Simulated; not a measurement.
## CH6AlClSi, SMILES [SiH3][CH2][AlH][Cl]: an atomisation energy, step by step

With the Python package of the program (0.2.0).

Run as a notebook:

```python
from collections import Counter

import dft as az
from ase import Atoms
```

```python
def energy_of(molecule, charge=0, unpaired=0):
    calc = molecule.calculation().basis(gaussian='cc-pVTZ').functional('CAM-B3LYP')
    if charge:
        calc = calc.charge(charge)
    if unpaired:
        calc = calc.spin('collinear', total=unpaired)
    report = calc.run(threads=1, backend='cpu').report
    if report['published_state_doubts']:
        print('  doubts:', report['published_state_doubts'])
    return report['free_energy_ev']
```

```python
atoms = Atoms(['Si', 'C', 'Al', 'Cl', 'H', 'H', 'H', 'H', 'H', 'H'], positions=[
    [-0.8372, 1.0809, 0.1211],
    [-0.0339, -0.3954, 0.7776],
    [1.1808, -1.1148, -0.6116],
    [0.5048, -1.7357, -2.5698],
    [-1.644, 0.7629, -1.1159],
    [-1.8052, 1.6704, 1.1261],
    [0.1429, 2.1519, -0.2195],
    [0.5811, -0.106, 1.6828],
    [-0.7842, -1.1448, 1.0736],
    [2.778, -1.2206, -0.2615],
])
geometry = az.Crystal.molecule_from_ase(atoms)
```

```python
# Hund ground states
unpaired = {'Si': 2, 'C': 2, 'Al': 1, 'Cl': 1, 'H': 1}
counts = Counter(site.symbol for site in geometry.cartesian_sites)
atom_energy = {s: energy_of(az.Crystal.molecule().atom(s, (0, 0, 0)), 0, unpaired[s]) for s in counts}
whole = energy_of(geometry, 0, 0)
for s, e in atom_energy.items():
    print(f'{s:2s} x{counts[s]}  {e:14.5f} eV')
print(f'CH6AlClSi: {whole:.5f} eV')
split = sum(counts[s] * e for s, e in atom_energy.items()) - whole
print(f'atomisation energy (no zero-point term): {split:.3f} eV, {split / sum(counts.values()):.3f} eV an atom')
```

    Si x1     -7874.46384 eV
    C  x1     -1029.57304 eV
    Al x1     -6595.21835 eV
    Cl x1    -12521.96884 eV
    H  x6       -13.57340 eV
    CH6AlClSi: -28135.26172 eV
    atomisation energy (no zero-point term): 32.597 eV, 3.260 eV an atom

32.597 eV from the electronic energies, without the zero-point term.

Total energies depend on the basis set; only differences at equal settings carry meaning. The geometry is a force-field or estimated start, not a minimum of this method, and the basis set is short of its limit. All parts are taken at fixed geometry, without zero-point energy. For Al to Cl the sets with a tight d function, cc-pV(X+d)Z, are usual. Wall time of the script: 10 s on 1 thread of Arm Neoverse V2, with other jobs on the host, peak memory 0.57 GiB.
